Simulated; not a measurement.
# Al3Ni2: one candidate structure, part 3 of 3

Aim: relax Al3Ni2 from this start, Zr3Ga2 type (P4/mbm, No. 127), and see where it ends.

DFT PBE, scalar-relativistic, plane waves, PAW. The steps go on from the part before.

**4. Full relaxation**

input.yaml reads:

```yaml
crystal:
  lattice:
    - [6.6424350657, 0.0, 0.0]
    - [0.0, 6.6424350657, 0.0]
    - [0.0, 0.0, 3.025914411]
  atoms:
    - { symbol: Al, position: [0.0, 0.0, 0.0] }
    - { symbol: Al, position: [0.5, 0.5, 0.0] }
    - { symbol: Al, position: [0.1519928926, 0.6519928926, 0.5] }
    - { symbol: Al, position: [0.3480071074, 0.1519928926, 0.5] }
    - { symbol: Al, position: [0.8480071074, 0.3480071074, 0.5] }
    - { symbol: Al, position: [0.6519928926, 0.8480071074, 0.5] }
    - { symbol: Ni, position: [0.3556845527, 0.8556845527, 0.0] }
    - { symbol: Ni, position: [0.1443154473, 0.3556845527, 0.0] }
    - { symbol: Ni, position: [0.6443154473, 0.1443154473, 0.0] }
    - { symbol: Ni, position: [0.8556845527, 0.6443154473, 0.0] }
basis:
  ecutwfc: 420
kpoints:
  mp_grid: { grid: [6, 6, 12] }
hamiltonian:
  xc: pbe
scf:
  occupations: { method: gaussian, width: 0.1 }
output:
  forces: true
  stress: true
  eigenvalues: true
relax:
  adjacent_minimum: "off"
  f_tol: 0.01
  max_steps: 80
  cell: { stress_tol: 0.05 }
```

The run is started by

```console
$ dft run input.yaml --threads 1 --pin off --max-ram 2560MiB --backend cpu --events-out ev --progress --plain --runs-dir out
```

Log:

```text
Warning: RAYON_NUM_THREADS=1 ignored (pool sized by the plan → 1); use --threads N
Engine: dft, x86_64-unknown-linux-gnu
Pseudopotentials: kind: paw
Pseudopotential: Al, paw, valence charge 3, recommended cutoff 420 eV (normal), Al.paw
Pseudopotential: Ni, paw, valence charge 18, recommended cutoff 420 eV (normal), Ni.paw
Functional definition: PBE
  parameter kappa = 0.804
  parameter beta = 0.06672455060314922
  exchange = pbe_x(kappa = kappa, mu = beta*pi^2/3)
  correlation = pbe_c(beta = beta)
Crystal: 10 atoms, lattice volume = 133.509 Å³
Basis set: ecut = 420 eV, 2571 PW (Γ), exchange–correlation on 90×90×48 points (8 copies of the dense FFT grid, shifted against one another)
Bands: 55, of which v1, the nominal top of the filled ones, is band 45 counted from 1 (44 counted from 0)
Symmetry: 16 space group operations
Space group: P4/mbm (ITA 127), of the structure as read, at distance tolerance 5.1e-5 Å
k-points: 70 of 432
Non-local potential: Al, projectors of the file, l = 0: 2, l = 1: 2, l = 2: 1
Non-local potential: Ni, projectors of the file, l = 0: 3, l = 1: 2, l = 2: 3, l = 3: 1
PAW form: soft (Blöchl's): semilocal exchange-correlation on the pseudo side does not see the compensation charge
PAW one-centre angular grid: Al, 110 points (default); XC on 64 Gauss nodes
PAW one-centre angular grid: Ni, 590 points (default); XC on 64 Gauss nodes
Initial density: superposition of atomic densities (neutral atoms: chi_scale 0, normalization atom), corrected by the library's trained network
Initial wavefunctions: pseudopotential atomic-orbital guess
Functional: x = pbe(κ = 0.804, μ = 0.2195149727645171), c = pbe(β = 0.06672455060314922)
SCF iter   1: F=—  HF=-26588.452129 eV  |F-HF|=—  |Δ(HF+E_count)|=         —  Δρ=2.57e-3  dr2=3.42e-3  ethr=1.77e-3  ⟨swp⟩=7.6  Hψ=16273  notcnv=0  defer=8
preconditioner: auto → Kerker (q_TF=auto, 2.555 Å⁻¹)  [metal: Δε(μ)=0.009 eV  Ē_g=6.119 eV  σ=0.100 eV  W_gap=0.05  n_scr=38 (ndim 8)  ℏωp=24.5 eV  f_vac=0.000  D(μ)=4.24/eV (n_scr^D=30)]
SCF iter   2: F=—  HF=-26588.452773 eV  |F-HF|=—  |Δ(HF+E_count)|=   6.44e-4  Δρ=1.57e-3  dr2=2.01e-3  ethr=3.80e-6  ⟨swp⟩=2.1  Hψ=7568  notcnv=0  defer=10
SCF iter   3: F=—  HF=-26588.452973 eV  |F-HF|=—  |Δ(HF+E_count)|=   2.00e-4  Δρ=6.33e-4  dr2=4.02e-4  ethr=2.24e-6  ⟨swp⟩=2.3  Hψ=5137  notcnv=0  defer=10
SCF iter   4: F=—  HF=-26588.452962 eV  |F-HF|=—  |Δ(HF+E_count)|=   1.11e-5  Δρ=1.49e-4  dr2=2.77e-5  ethr=4.47e-7  ⟨swp⟩=2.2  Hψ=5720  notcnv=0  defer=10
SCF iter   5: F=—  HF=-26588.452907 eV  |F-HF|=—  |Δ(HF+E_count)|=   5.48e-5  Δρ=6.07e-5  dr2=3.43e-6  ethr=3.08e-8  ⟨swp⟩=2.2  Hψ=5526  notcnv=0  defer=10
SCF iter   6: F=-26588.452907 eV  HF=-26588.452907 eV  |F-HF|=4.63e-8  |Δ(HF+E_count)|=   6.25e-7  Δρ=6.40e-6  dr2=4.89e-8  ethr=1.11e-10  ⟨swp⟩=8.7  Hψ=18320  notcnv=0
SCF 1 converged in 6 iterations: F = -26588.452907 eV  dr2 = 4.89e-8
relax step   1: F+E_penalty+E_count = -26588.45290667 eV  Δ(F+E_penalty+E_count) = +0.000e0 eV  max|allowed force component| = 1.841e-2 eV/Å  Δτ_max = 0.0000 Å  P = +0.074 GPa  Ω = 133.509 Å³  (6 SCF iters, dr2 threshold 1.00e-7 eV, accepted)
Crystal: 10 atoms, lattice volume = 133.496 Å³
Basis set: ecut = 420 eV, 2587 PW (Γ), exchange–correlation on 90×90×48 points (8 copies of the dense FFT grid, shifted against one another)
Initial density: handed on by an earlier stage of this run
Initial wavefunctions: those handed on with the density
iter 1 solved again at ethr=1.85e-7 eV; its pass at ethr=3.10e-3 eV (dr2=1.67e-4 eV) is discarded
SCF iter   1: F=—  HF=-26588.454971 eV  |F-HF|=—  |Δ(HF+E_count)|=         —  Δρ=4.25e-4  dr2=1.41e-4  ethr=1.85e-7  ⟨swp⟩=2.5  Hψ=17894  notcnv=0
preconditioner: auto → Kerker (q_TF=auto, 2.555 Å⁻¹)  [metal: Δε(μ)=0.027 eV  Ē_g=6.123 eV  σ=0.100 eV  W_gap=0.15  n_scr=38 (ndim 8)  ℏωp=24.5 eV  f_vac=0.000  D(μ)=4.19/eV (n_scr^D=30)]
SCF iter   2: F=—  HF=-26588.454907 eV  |F-HF|=—  |Δ(HF+E_count)|=   6.37e-5  Δρ=2.05e-4  dr2=3.79e-5  ethr=1.56e-7  ⟨swp⟩=1.0  Hψ=3852  notcnv=0
SCF iter   3: F=—  HF=-26588.454900 eV  |F-HF|=—  |Δ(HF+E_count)|=   6.93e-6  Δρ=9.99e-5  dr2=1.07e-5  ethr=4.21e-8  ⟨swp⟩=2.0  Hψ=6668  notcnv=0
iter 4 did not close the SCF: its close was put off for the readings that it lacked (scf_convergence_deferred on its scf_iter line)
SCF iter   4: F=-26588.454898 eV  HF=-26588.454898 eV  |F-HF|=1.34e-7  |Δ(HF+E_count)|=   1.66e-6  Δρ=1.70e-5  dr2=3.59e-7  ethr=1.19e-8  ⟨swp⟩=2.5  Hψ=5264  notcnv=0
iter 5 did not close the SCF: its close was put off for the readings that it lacked (scf_convergence_deferred on its scf_iter line)
SCF iter   5: F=-26588.454898 eV  HF=-26588.454898 eV  |F-HF|=4.21e-8  |Δ(HF+E_count)|=   7.92e-8  Δρ=6.71e-6  dr2=4.08e-8  ethr=3.98e-10  ⟨swp⟩=2.2  Hψ=5565  notcnv=0
SCF iter   6: F=-26588.454898 eV  HF=-26588.454898 eV  |F-HF|=3.17e-10  |Δ(HF+E_count)|=   4.68e-9  Δρ=7.51e-7  dr2=7.88e-10  ethr=4.54e-11  ⟨swp⟩=2.2  Hψ=12278  notcnv=0
SCF 2 converged in 6 iterations: F = -26588.454898 eV  dr2 = 7.88e-10
relax step   2: F+E_penalty+E_count = -26588.45489838 eV  Δ(F+E_penalty+E_count) = -1.992e-3 eV  max|allowed force component| = 9.171e-3 eV/Å  Δτ_max = 0.0021 Å  P = +0.025 GPa  Ω = 133.496 Å³  energy of the carried Pulay correction = +4.548e-6 eV  (6 SCF iters, dr2 threshold 4.35e-7 eV, accepted)
Crystal: 10 atoms, lattice volume = 132.175 Å³
Basis set: ecut = 420 eV, 2581 PW (Γ), exchange–correlation on 90×90×48 points (8 copies of the dense FFT grid, shifted against one another)
iter 1 solved again at ethr=4.72e-5 eV; its pass at ethr=3.10e-3 eV (dr2=4.25e-2 eV) is discarded
SCF iter   1: F=—  HF=-26588.454664 eV  |F-HF|=—  |Δ(HF+E_count)|=         —  Δρ=7.21e-3  dr2=4.27e-2  ethr=4.72e-5  ⟨swp⟩=2.1  Hψ=25148  notcnv=0
preconditioner: auto → Kerker (q_TF=auto, 2.559 Å⁻¹)  [metal: Δε(μ)=0.001 eV  Ē_g=6.174 eV  σ=0.100 eV  W_gap=0.00  n_scr=38 (ndim 8)  ℏωp=24.6 eV  f_vac=0.000  D(μ)=3.45/eV (n_scr^D=20)]
SCF iter   2: F=—  HF=-26588.448242 eV  |F-HF|=—  |Δ(HF+E_count)|=   6.42e-3  Δρ=3.29e-3  dr2=1.09e-2  ethr=4.72e-5  ⟨swp⟩=1.6  Hψ=4399  notcnv=0
SCF iter   3: F=—  HF=-26588.445998 eV  |F-HF|=—  |Δ(HF+E_count)|=   2.24e-3  Δρ=9.95e-4  dr2=1.23e-3  ethr=1.21e-5  ⟨swp⟩=2.3  Hψ=5692  notcnv=0
SCF iter   4: F=—  HF=-26588.445775 eV  |F-HF|=—  |Δ(HF+E_count)|=   2.23e-4  Δρ=3.54e-4  dr2=1.22e-4  ethr=1.37e-6  ⟨swp⟩=2.5  Hψ=5959  notcnv=0
SCF iter   5: F=—  HF=-26588.445783 eV  |F-HF|=—  |Δ(HF+E_count)|=   8.02e-6  Δρ=4.95e-5  dr2=2.33e-6  ethr=1.35e-7  ⟨swp⟩=2.2  Hψ=6346  notcnv=0
SCF iter   6: F=-26588.445783 eV  HF=-26588.445783 eV  |F-HF|=8.81e-8  |Δ(HF+E_count)|=   2.85e-7  Δρ=2.34e-5  dr2=4.82e-7  ethr=5.43e-10  ⟨swp⟩=8.8  Hψ=21592  notcnv=0
SCF 3 converged in 6 iterations: F = -26588.445783 eV  dr2 = 4.82e-7
relax step   3: F+E_penalty+E_count = -26588.44578298 eV  Δ(F+E_penalty+E_count) = +9.115e-3 eV  max|allowed force component| = 3.648e-2 eV/Å  Δτ_max = 0.0179 Å  P = +0.758 GPa  Ω = 132.175 Å³  energy of the carried Pulay correction = +4.765e-4 eV  (6 SCF iters, dr2 threshold 4.88e-7 eV, rejected (line search))
[... 15 lines left out ...]
relax step   4: F+E_penalty+E_count = -26588.46077691 eV  Δ(F+E_penalty+E_count) = -5.879e-3 eV  max|allowed force component| = 1.761e-3 eV/Å  Δτ_max = 0.0053 Å  P = -0.468 GPa  Ω = 133.774 Å³  energy of the carried Pulay correction = -9.396e-5 eV  (9 SCF iters, accepted)
[... 12 lines left out ...]
relax step   5: F+E_penalty+E_count = -26588.45942668 eV  Δ(F+E_penalty+E_count) = +1.350e-3 eV  max|allowed force component| = 2.264e-2 eV/Å  Δτ_max = 0.0059 Å  P = +1.298 GPa  Ω = 131.763 Å³  energy of the carried Pulay correction = +6.246e-4 eV  (6 SCF iters, dr2 threshold 1.00e-6 eV, rejected (line search))
[... 14 lines left out ...]
relax step   6: F+E_penalty+E_count = -26588.46525299 eV  Δ(F+E_penalty+E_count) = -4.476e-3 eV  max|allowed force component| = 8.773e-4 eV/Å  Δτ_max = 0.0009 Å  P = -0.083 GPa  Ω = 133.225 Å³  energy of the carried Pulay correction = +1.011e-4 eV  (9 SCF iters, accepted)
[... 11 lines left out ...]
relax step   7: F+E_penalty+E_count = -26588.46550710 eV  Δ(F+E_penalty+E_count) = -2.541e-4 eV  max|allowed force component| = 2.777e-4 eV/Å  Δτ_max = 0.0010 Å  P = +0.000 GPa  Ω = 133.104 Å³  energy of the carried Pulay correction = +1.442e-4 eV  (6 SCF iters, dr2 threshold 8.74e-8 eV, accepted)
Basis set: ecut = 420 eV, 2577 PW (Γ), exchange–correlation on 90×90×40 points (8 copies of the dense FFT grid, shifted against one another)
Initial wavefunctions: pseudopotential atomic-orbital guess (no wavefunctions were taken with the density)
iter 1 solved again at ethr=1.04e-6 eV; its pass at ethr=3.10e-3 eV (dr2=9.34e-4 eV) is discarded
SCF iter   1: F=—  HF=-26588.465152 eV  |F-HF|=—  |Δ(HF+E_count)|=         —  Δρ=4.06e-4  dr2=4.80e-6  ethr=1.04e-6  ⟨swp⟩=2.1  Hψ=23565  notcnv=0
preconditioner: auto → Kerker (q_TF=auto, 2.556 Å⁻¹)  [metal: Δε(μ)=0.032 eV  Ē_g=6.155 eV  σ=0.100 eV  W_gap=0.17  n_scr=38 (ndim 8)  ℏωp=24.5 eV  f_vac=0.000  D(μ)=3.48/eV (n_scr^D=22)]
SCF iter   2: F=—  HF=-26588.465506 eV  |F-HF|=—  |Δ(HF+E_count)|=   3.54e-4  Δρ=2.07e-4  dr2=1.56e-6  ethr=5.34e-9  ⟨swp⟩=2.1  Hψ=6126  notcnv=0
SCF iter   3: F=—  HF=-26588.465621 eV  |F-HF|=—  |Δ(HF+E_count)|=   1.16e-4  Δρ=1.35e-5  dr2=9.82e-8  ethr=1.73e-9  ⟨swp⟩=1.0  Hψ=3852  notcnv=0
SCF iter   4: F=—  HF=-26588.465621 eV  |F-HF|=—  |Δ(HF+E_count)|=   9.54e-8  Δρ=1.73e-6  dr2=6.53e-10  ethr=1.09e-10  ⟨swp⟩=2.0  Hψ=5349  notcnv=0
SCF iter   5: F=—  HF=-26588.465621 eV  |F-HF|=—  |Δ(HF+E_count)|=   5.15e-9  Δρ=1.20e-6  dr2=9.78e-10  ethr=1.00e-12  ⟨swp⟩=2.0  Hψ=7021  notcnv=0
SCF iter   6: F=-26588.465621 eV  HF=-26588.465621 eV  |F-HF|=1.09e-11  |Δ(HF+E_count)|=   1.27e-9  Δρ=1.10e-7  dr2=1.11e-11  ethr=1.00e-12  ⟨swp⟩=3.5  Hψ=13824  notcnv=0
SCF 8 converged in 6 iterations: F = -26588.465621 eV  dr2 = 1.11e-11
relax step   8: F+E_penalty+E_count = -26588.46562143 eV  Δ(F+E_penalty+E_count) = -1.143e-4 eV  max|allowed force component| = 2.399e-4 eV/Å  Δτ_max = 0.0000 Å  P = +0.007 GPa  Ω = 133.104 Å³  stress off target by 9.59e-3 GPa  SCF on the basis re-selected at this cell (its energy is not comparable with the rows above)  (6 SCF iters)
basis re-selected at this cell: Δ(F+E_penalty+E_count) = -1.143e-4 eV, ΔP = +0.006 GPa vs the last step (what re-selecting the basis moved, of the pressure what is left beyond the Pulay correction that the steps carried, after the strain that the cell walked since its last selection, with what the two solves' SCF thresholds leave and, on support functions, any second-order correction that the steps lacked; it is no measure of the basis error at this ecutwfc). The dense FFT grid was sized anew with the basis: this SCF ran on 45×45×20 points, the steps before it on 45×45×24, so part of this shift can come from that change (see relax.cell in the input reference). This SCF's stress stands 9.59e-3 GPa from its target on what of the cell is left free (relax.cell.stress_tol is 5.00e-2 GPa) and its largest allowed force component is 2.40e-4 eV/Å (relax.f_tol is 1.00e-2 eV/Å): within both
SCF converged after 6 iterations
Free energy (F): -26588.465621 eV
Harris-Foulkes:  -26588.465621 eV  (|F-HF|=1.09e-11)
Internal energy: -26588.448199 eV  (E = F + TS)
E sigma→0 (E₀):  -26588.456910 eV
Entropy (-TS):   -0.017422 eV (-1.742 meV/atom)
Fermi energy:    12.166521 eV
--- Per-component energies (eV) ---
  E_band       = -1469.065625
  E_kinetic    = 1287.559898
  E_local      = -19843.941869  (includes V_loc(G=0)·N_el)
  E_nonlocal   = 2610.094763
  E_hartree    = 8621.123298
  E_xc         = -583.080055
  E_vxc        = -618.458767  (∫ρ·V_xc dr)
  E_paw        = -9335.392360  (= ΣΔE_a)
  E_vpaw       = -2146.567848  (= ΣTr[D̂ρ^β])
  E_aug_tail   = 0.002069  (compensation charges beyond the density's cutoff)
  E_ewald      = -9344.813943
  E_smearing   = -0.017422  (= −TS)
  E_closure    = -0.000000  (closes the sum)
  Σ components = -26588.465621   (vs F -26588.465621, Δ=0.00e0)
--- Forces (eV/Å), atoms counted from 1 ---
  atom   1  Al    -0.00000000     0.00000000     0.00000000
  atom   2  Al    -0.00000000     0.00000000     0.00000000
  atom   3  Al    -0.00014837    -0.00014837     0.00000000
  atom   4  Al     0.00014837    -0.00014837    -0.00000000
  atom   5  Al     0.00014837     0.00014837    -0.00000000
  atom   6  Al    -0.00014837     0.00014837     0.00000000
  atom   7  Ni    -0.00023995    -0.00023995    -0.00000000
  atom   8  Ni     0.00023995    -0.00023995     0.00000000
  atom   9  Ni     0.00023995     0.00023995     0.00000000
  atom  10  Ni    -0.00023995     0.00023995    -0.00000000
  max |Σ_I F_I| component: 3.47e-18 eV/Å
--- Stress (GPa, compression-positive) ---
        0.009587      -0.000000      -0.000000
       -0.000000       0.009587      -0.000000
       -0.000000      -0.000000       0.000663
  P = ⅓ Tr σ = 0.0066 GPa (0.066 kbar)
--- Band table (eV; the first three rows and the last of 70) ---
  k-point 0: bands = ["-91.3662", "-91.3661", "-91.3646", "-91.3646", "-51.8304", "-51.8295", "-51.8086", "-51.8086", "-51.7905", "-51.7905", "-51.7890", "-51.7883", "-51.7192", "-51.7192", "-51.7174", "-51.7174", "1.0172", "4.1568", "4.2151", "4.2323", "4.2323", "6.7341", "7.0847", "7.0933", "7.0933", "8.8301", "8.8301", "8.9485", "9.2224", "9.5244", "9.6022", "9.6022", "9.7299", "9.8581", "10.0838", "10.0838", "10.1428", "10.2918", "10.2999", "10.2999", "10.3112", "10.3642", "10.5972", "10.7232", "10.7232", "13.6653", "13.7426", "16.4120", "16.4120", "16.8243", "16.8243", "16.9219", "17.1475", "17.6072", "18.0597"]
  k-point 1: bands = ["-91.3661", "-91.3661", "-91.3645", "-91.3645", "-51.8303", "-51.8294", "-51.8086", "-51.8086", "-51.7904", "-51.7904", "-51.7889", "-51.7882", "-51.7204", "-51.7204", "-51.7186", "-51.7186", "1.1387", "4.2622", "4.3212", "4.3430", "4.3430", "6.8128", "7.1837", "7.1849", "7.1849", "8.8694", "8.8694", "8.9461", "9.2430", "9.5437", "9.6244", "9.6244", "9.6357", "9.7353", "10.0198", "10.0198", "10.0429", "10.2280", "10.2280", "10.2332", "10.3509", "10.4460", "10.6977", "10.8056", "10.8056", "13.7649", "13.9043", "15.7692", "16.4661", "16.4661", "16.9567", "16.9567", "17.0427", "17.7167", "18.1283"]
  k-point 2: bands = ["-91.3659", "-91.3659", "-91.3643", "-91.3643", "-51.8299", "-51.8292", "-51.8083", "-51.8083", "-51.7901", "-51.7901", "-51.7886", "-51.7879", "-51.7237", "-51.7236", "-51.7218", "-51.7218", "1.5013", "4.5715", "4.6371", "4.6708", "4.6708", "7.0342", "7.4505", "7.4505", "7.4720", "8.8897", "8.9669", "8.9669", "9.2794", "9.4455", "9.4998", "9.5954", "9.6772", "9.6772", "9.8460", "9.8731", "9.8731", "10.0443", "10.0825", "10.0825", "10.4292", "10.6205", "10.8908", "10.9762", "10.9762", "13.4815", "14.3484", "14.6479", "15.9191", "16.4856", "16.4856", "17.0500", "17.0500", "17.1975", "17.3904"]
  k-point 69: bands = ["-91.3652", "-91.3652", "-91.3636", "-91.3636", "-51.8284", "-51.8284", "-51.8073", "-51.8073", "-51.7891", "-51.7891", "-51.7872", "-51.7872", "-51.7369", "-51.7369", "-51.7349", "-51.7349", "6.3770", "6.3770", "6.4079", "6.4079", "6.4589", "6.4589", "6.6377", "6.6377", "8.5371", "8.5371", "8.8057", "8.8057", "8.9164", "8.9164", "9.4007", "9.4007", "9.4918", "9.4918", "9.7458", "9.7458", "10.0608", "10.0608", "10.1078", "10.1078", "11.0102", "11.0102", "11.1203", "11.1203", "13.0606", "13.0606", "13.5635", "13.5635", "13.6231", "13.6231", "14.9168", "14.9168", "15.0899", "15.0899", "15.1083"]
--- Relaxed structure (7 steps of the walk, 5 accepted, 1 SCFs on fresh bases) ---
  F+E_penalty+E_count = -26588.46562143 eV   max|allowed force component| = 2.399e-4 eV/Å   (the final SCF, on the basis selected at the relaxed cell)
  cell:  # Å, volume = 133.1041 Å³
    - [6.732201912971309, 1.971127002508695e-33, 1.1889344724352816e-33]
    - [1.9085515421115934e-33, 6.732201912971309, 9.757860855673005e-34]
    - [6.2712555940070935e-34, 4.445124640537551e-34, 2.9368197629997335]
  atoms:
    - { symbol: Al, position: [-9.793416074933735e-21, 3.2644720249779742e-21, -2.9284084712886035e-35] }
    - { symbol: Al, position: [0.5, 0.5, -1.1134497972834164e-35] }
    - { symbol: Al, position: [0.15273911452926567, 0.6527391145292657, 0.49999999999999994] }
    - { symbol: Al, position: [0.3472608854707343, 0.15273911452926567, 0.49999999999999994] }
    - { symbol: Al, position: [0.8472608854707343, 0.3472608854707343, 0.49999999999999994] }
    - { symbol: Al, position: [0.6527391145292657, 0.8472608854707343, 0.49999999999999994] }
    - { symbol: Ni, position: [0.35660961272433994, 0.8566096127243399, 7.483780383003709e-35] }
    - { symbol: Ni, position: [0.14339038727566003, 0.35660961272433994, -5.942115854395218e-35] }
    - { symbol: Ni, position: [0.64339038727566, 0.14339038727566003, 1.3178888506321687e-35] }
    - { symbol: Ni, position: [0.8566096127243399, 0.64339038727566, 1.3450578307619287e-34] }
```

Run time: 11 min. Hardware: 1 thread of an x86-64 CPU, shared host; peak memory 0.67 GiB.

Step by step:

```
step  energy from step 1 (eV/cell)  largest force component (eV/Å)  pressure (GPa)  volume (Å³)
   1                        0.0000                          0.0184            0.07       133.51
   2                       -0.0020                          0.0092            0.03       133.50
   3                        0.0071                          0.0365            0.76       132.18
   4                       -0.0079                          0.0018           -0.47       133.77
   5                       -0.0065                          0.0226            1.30       131.76
   6                       -0.0123                          0.0009           -0.08       133.23
   7                       -0.0126                          0.0003            0.00       133.10
   8                       -0.0127                          0.0002            0.01       133.10
```

Step 1 is the start. Step 8 repeats the geometry before it on a plane-wave basis chosen anew for that cell, so its energy need not be comparable with the rows above. Steps 3, 5 were tried and not accepted.

|  | before | after | change |
| --- | --- | --- | --- |
| a (Å) | 6.642 | 6.732 | +1.4 % |
| b (Å) | 6.642 | 6.732 | +1.4 % |
| c (Å) | 3.026 | 2.937 | -2.9 % |
| volume (Å³/atom) | 13.35 | 13.31 | -0.3 % |
| shortest distance (Å) | 2.439 | 2.434 | -0.2 % |
| space group (0.01 Å) | P4/mbm | P4/mbm | same |

The run keeps the 16 symmetry operations of the start, so it could not have lowered the symmetry.

**5. Changed: mp_grid.shift [0.5, 0.5, 0.5]**

input.yaml reads:

```yaml
crystal:
  lattice:
    - [6.732201913, 0.0, 0.0]
    - [0.0, 6.732201913, 0.0]
    - [0.0, 0.0, 2.936819763]
  atoms:
    - { symbol: Al, position: [0.0, 0.0, 0.0] }
    - { symbol: Al, position: [0.5, 0.5, 0.0] }
    - { symbol: Al, position: [0.1527391145, 0.6527391145, 0.5] }
    - { symbol: Al, position: [0.3472608855, 0.1527391145, 0.5] }
    - { symbol: Al, position: [0.8472608855, 0.3472608855, 0.5] }
    - { symbol: Al, position: [0.6527391145, 0.8472608855, 0.5] }
    - { symbol: Ni, position: [0.3566096127, 0.8566096127, 0.0] }
    - { symbol: Ni, position: [0.1433903873, 0.3566096127, 0.0] }
    - { symbol: Ni, position: [0.6433903873, 0.1433903873, 0.0] }
    - { symbol: Ni, position: [0.8566096127, 0.6433903873, 0.0] }
basis:
  ecutwfc: 420
kpoints:
  mp_grid: { grid: [6, 6, 12], shift: [0.5, 0.5, 0.5] }
hamiltonian:
  xc: pbe
scf:
  occupations: { method: gaussian, width: 0.1 }
output:
  forces: true
  eigenvalues: true
  stress: true
```

The run is started by

```console
$ dft run input.yaml --threads 1 --pin off --max-ram 2560MiB --backend cpu --events-out ev --progress --plain --runs-dir out
```

Log, shortened:

```text
Warning: RAYON_NUM_THREADS=1 ignored (pool sized by the plan → 1); use --threads N
[...]
[... 4 set-up lines as earlier in the session ...]
[...]
Crystal: 10 atoms, lattice volume = 133.104 Å³
[...]
  atom   5  Al    -0.01369839    -0.01369839    -0.00000000
  atom   6  Al     0.01369839    -0.01369839    -0.00000000
  atom   7  Ni    -0.00666672    -0.00666672    -0.00000000
  atom   8  Ni     0.00666672    -0.00666672    -0.00000000
[...]
--- Stress (GPa, compression-positive) ---
       -0.238568       0.000000      -0.000000
        0.000000      -0.238568      -0.000000
       -0.000000      -0.000000       0.648679
  P = ⅓ Tr σ = 0.0572 GPa (0.572 kbar)
--- Band table (eV; the first three rows and the last of 36) ---
[...]
```

Wall time 41 s (1 thread of an x86-64 CPU, shared host); peak memory 0.51 GiB.

| run | ending | energy change | pressure (GPa) | gap (eV) | force (eV/Å) | cycles | time |
| --- | --- | --- | --- | --- | --- | --- | --- |
| step 4 | converged | 0 | 0.0 | 0.00 | 0.00 | - | 11 min |
| variant | converged | +0.6 meV/atom | 0.1 | 0.00 | 0.02 | 7 | 41 s |

Changing the k-point mesh moves the energy by +0.6 meV/atom. Sampling errors of the energy have no fixed sign.

**6. Results**

This closing draws on all 3 parts. Changes of volume or cell count from the first structure of part 1.

Formation energies count from the elements, computed with the same settings in runs not shown here.

| quantity | value |
| --- | --- |
| cell | a = 6.732 Å, b = 6.732 Å, c = 2.937 Å, α = 90.00°, β = 90.00°, γ = 90.00° |
| space group | P4/mbm (No. 127) |
| volume | 13.31 Å³/atom |
| gap on the mesh | none (metal) |
| formation energy from the elements | -0.455 eV/atom |

What this shows: The space group stayed P4/mbm, and from the first guess the volume went from 14.66 to 13.31 Å³/atom. With -0.45 eV/atom it lies under the elements, which doesn't yet make it stable against other compounds of them. A spin-polarised run here lost its starting moments, which speaks against magnetism, though one start doesn't rule it out.
